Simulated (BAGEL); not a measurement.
# B3N3H6 (borazine) at HF/6-31G(d) (density fitting with cc-pvqz-jkfit, spherical functions)

Aim: the energy change on altering one bond length of B3N3H6 (borazine) at HF/6-31G* (density fitting with cc-pvqz-jkfit, spherical functions), from 2 runs. 

The results are computed with BAGEL 1.2.2.

6 further runs of the same task are left out: 5 that didn't finish, 1 set aside as unsound or not needed.

## (1) The system as given

The species is B3N3H6 (12 atoms), meant as a singlet with charge 0. SMILES: `B1NBNBN1`. Geometry: relaxed at PBE0-D4/def2-TZVP. This is one conformer, not always the lowest.

Bond lengths: B1–N2 1.425 Å, N2–B3 1.425 Å, B3–N4 1.425 Å, N4–B5 1.425 Å, B1–N6 1.425 Å, B5–N6 1.425 Å, B1–H7 1.197 Å, N2–H8 1.006 Å, B3–H9 1.197 Å, N4–H10 1.006 Å, B5–H11 1.197 Å, N6–H12 1.006 Å. Some angles: B1–N2–B3 122.9°, N2–B1–N6 117.1°, N2–B3–N4 117.1°, B3–N4–B5 122.9°, N4–B5–N6 117.1°, B1–N6–B5 122.9°, B1–N2–H8 118.6°, B3–N2–H8 118.6°, N2–B1–H7 121.4°, N6–B1–H7 121.4°.

## (2) The energy at HF/6-31G(d) (density fitting with cc-pvqz-jkfit, spherical functions)

input.json reads:

```json
{ "bagel" : [

{
  "title" : "molecule",
  "basis" : "6-31gs.json",
  "df_basis" : "cc-pvqz-jkfit",
  "angstrom" : true,
  "geometry" : [
    { "atom" : "B", "xyz" : [   -0.725600,   -1.223220,    0.253660 ] },
    { "atom" : "N", "xyz" : [    0.524170,   -0.956610,    0.883320 ] },
    { "atom" : "B", "xyz" : [    1.265120,    0.238610,    0.655490 ] },
    { "atom" : "N", "xyz" : [    0.704960,    1.188460,   -0.246430 ] },
    { "atom" : "B", "xyz" : [   -0.539530,    0.984630,   -0.909140 ] },
    { "atom" : "N", "xyz" : [   -1.229160,   -0.231820,   -0.636840 ] },
    { "atom" : "H", "xyz" : [   -1.326890,   -2.236960,    0.463830 ] },
    { "atom" : "H", "xyz" : [    0.899850,   -1.642240,    1.516360 ] },
    { "atom" : "H", "xyz" : [    2.313570,    0.436330,    1.198680 ] },
    { "atom" : "H", "xyz" : [    1.210210,    2.040210,   -0.423070 ] },
    { "atom" : "H", "xyz" : [   -0.986620,    1.800580,   -1.662600 ] },
    { "atom" : "H", "xyz" : [   -2.110080,   -0.397960,   -1.093280 ] }
  ]
},
{
  "title" : "hf"
},
{
  "title" : "print",
  "file" : "orbitals.molden",
  "orbitals" : true
}

]}
```

The basis set 6-31G* is read from a file made from the Basis Set Exchange's data (not shown).

On the command line:

```bash
$ BAGEL_NUM_THREADS=1 BAGEL input.json > input.out
```

What it wrote:

```text
* using 1 threads per process

  ===============================================================
  ===============================================================

  *** Geometry ***

  { "atom" : "B", "xyz" : [     -1.371185,     -2.311551,      0.479348 ] },
  { "atom" : "N", "xyz" : [      0.990538,     -1.807731,      1.669233 ] },
  { "atom" : "B", "xyz" : [      2.390730,      0.450908,      1.238697 ] },
  { "atom" : "N", "xyz" : [      1.332181,      2.245864,     -0.465685 ] },
  { "atom" : "B", "xyz" : [     -1.019564,      1.860681,     -1.718026 ] },
  { "atom" : "N", "xyz" : [     -2.322776,     -0.438076,     -1.203453 ] },
  { "atom" : "H", "xyz" : [     -2.507459,     -4.227242,      0.876512 ] },
  { "atom" : "H", "xyz" : [      1.700470,     -3.103384,      2.865505 ] },
  { "atom" : "H", "xyz" : [      4.372014,      0.824544,      2.265177 ] },
  { "atom" : "H", "xyz" : [      2.286965,      3.855438,     -0.799486 ] },
  { "atom" : "H", "xyz" : [     -1.864442,      3.402603,     -3.141859 ] },
  { "atom" : "H", "xyz" : [     -3.987473,     -0.752035,     -2.066000 ] },

  Number of auxiliary basis functions:      942

  Since a DF basis is specified, we compute 2- and 3-index integrals:
    o Being stored without compression. Storage requirement is 0.069 GB

  Number of basis functions:       96
  Number of electrons      :       42

    * METHOD: MOLECULE                             0.59

  *** RHF ***

  === Nuclear Repulsion ===
   198.4917023240

      * DIIS with orbital gradients will be used.

  === RHF iteration (6-31gs.json) ===
      0       -240.79063026          0.02309411           0.11
      1       -241.05500571          0.01296961           0.10
      2       -241.14642259          0.00163142           0.10
      3       -241.14862507          0.00014241           0.10
      4       -241.14864237          0.00001876           0.10
      5       -241.14864271          0.00000624           0.10
      6       -241.14864275          0.00000202           0.10
      7       -241.14864276          0.00000074           0.10
      8       -241.14864276          0.00000016           0.10
      9       -241.14864276          0.00000005           0.10
     10       -241.14864276          0.00000001           0.10
    * SCF iteration converged.

    * Permanent dipole moment:
           (    0.000017,    -0.000025,     0.000042) a.u.

    * METHOD: HF                                   1.35

    * METHOD: PRINT                                0.01

  ===============================================================
```

It took 2.1 s on 1 thread of AMD EPYC 9R45 (Zen 5), shared host; peak memory 0.24 GiB.

## (3) The distorted shape

calc.json reads:

```json
{ "bagel": [

{
  "title": "molecule",
  "basis": "6-31gs.json",
  "df_basis": "cc-pvqz-jkfit",
  "angstrom": true,
  "geometry": [
    { "atom": "B", "xyz": [      -0.424937,      -0.716319,       0.148569 ] },
    { "atom": "N", "xyz": [       0.824833,      -0.449709,       0.778229 ] },
    { "atom": "B", "xyz": [       1.565783,       0.745511,       0.550399 ] },
    { "atom": "N", "xyz": [       1.005623,       1.695361,      -0.351521 ] },
    { "atom": "B", "xyz": [      -0.238867,       1.491531,      -1.014231 ] },
    { "atom": "N", "xyz": [      -0.928497,       0.275081,      -0.741931 ] },
    { "atom": "H", "xyz": [      -1.326890,      -2.236960,       0.463830 ] },
    { "atom": "H", "xyz": [       1.200513,      -1.135339,       1.411269 ] },
    { "atom": "H", "xyz": [       2.614233,       0.943231,       1.093589 ] },
    { "atom": "H", "xyz": [       1.510873,       2.547111,      -0.528161 ] },
    { "atom": "H", "xyz": [      -0.685957,       2.307481,      -1.767691 ] },
    { "atom": "H", "xyz": [      -1.809417,       0.108941,      -1.198371 ] }
  ]
},

{ "title": "hf" },

{ "title": "print", "file": "orbitals.molden", "orbitals": true }

]}
```

The basis set 6-31G* is read from a file made from the Basis Set Exchange's data (not shown).

On the command line:

```bash
$ BAGEL_NUM_THREADS=1 BAGEL calc.json > calc.out
```

What it wrote:

```text
* using 1 threads per process

  ===============================================================
  ===============================================================

  *** Geometry ***

  { "atom" : "B", "xyz" : [     -0.803015,     -1.353647,      0.280755 ] },
  { "atom" : "N", "xyz" : [      1.558708,     -0.849827,      1.470640 ] },
  { "atom" : "B", "xyz" : [      2.958901,      1.408812,      1.040103 ] },
  { "atom" : "N", "xyz" : [      1.900352,      3.203768,     -0.664278 ] },
  { "atom" : "B", "xyz" : [     -0.451393,      2.818585,     -1.916619 ] },
  { "atom" : "N", "xyz" : [     -1.754605,      0.519828,     -1.402046 ] },
  { "atom" : "H", "xyz" : [     -2.507459,     -4.227242,      0.876512 ] },
  { "atom" : "H", "xyz" : [      2.268641,     -2.145480,      2.666912 ] },
  { "atom" : "H", "xyz" : [      4.940184,      1.782448,      2.066584 ] },
  { "atom" : "H", "xyz" : [      2.855136,      4.813342,     -0.998080 ] },
  { "atom" : "H", "xyz" : [     -1.296271,      4.360507,     -3.340452 ] },
  { "atom" : "H", "xyz" : [     -3.419303,      0.205869,     -2.264593 ] },

  Number of auxiliary basis functions:      942

  Since a DF basis is specified, we compute 2- and 3-index integrals:
    o Being stored without compression. Storage requirement is 0.069 GB

  Number of basis functions:       96
  Number of electrons      :       42

    * METHOD: MOLECULE                             0.60

  *** RHF ***

  === Nuclear Repulsion ===
   196.7424937762

      * DIIS with orbital gradients will be used.

  === RHF iteration (6-31gs.json) ===
      0       -240.71583987          0.02285543           0.10
      1       -240.97869004          0.01309320           0.10
      2       -241.07239203          0.00168502           0.10
      3       -241.07492626          0.00016943           0.10
      4       -241.07495376          0.00005066           0.10
      5       -241.07495563          0.00001559           0.10
      6       -241.07495588          0.00000443           0.10
      7       -241.07495591          0.00000170           0.10
      8       -241.07495591          0.00000051           0.10
      9       -241.07495591          0.00000016           0.11
     10       -241.07495591          0.00000007           0.11
     11       -241.07495591          0.00000002           0.11
     12       -241.07495591          0.00000001           0.11
    * SCF iteration converged.

    * Permanent dipole moment:
           (   -0.294146,    -0.495954,     0.102866) a.u.

    * METHOD: HF                                   1.56

    * METHOD: PRINT                                0.01

  ===============================================================
```

Run time: 2.4 s. Hardware: 1 thread of AMD EPYC 9R45 (Zen 5), shared host; peak memory 0.24 GiB.

## (4) What came out

Level: HF/6-31G* (density fitting with cc-pvqz-jkfit, spherical functions).

| quantity | value |
| --- | --- |
| first shape: total energy | -241.14864 Eh |
| first shape: dipole moment | 0.00 D |
| first shape: HOMO energy | -10.95 eV |
| first shape: LUMO energy | 4.84 eV |
| first shape: HOMO–LUMO gap | 15.79 eV |
| distorted shape: total energy | -241.07496 Eh |
| distorted shape: dipole moment | 1.49 D |
| distorted shape: HOMO energy | -10.51 eV |
| distorted shape: LUMO energy | 4.55 eV |
| distorted shape: HOMO–LUMO gap | 15.07 eV |
| energy change with the B1–H7 bond stretched from 1.197 to 1.796 Å | 2.005 eV |

In words: With the B1–H7 bond stretched from 1.197 to 1.796 Å the energy rises by 2.01 eV (46 kcal/mol). The first shape isn't relaxed at this level, so the change isn't measured from a minimum.
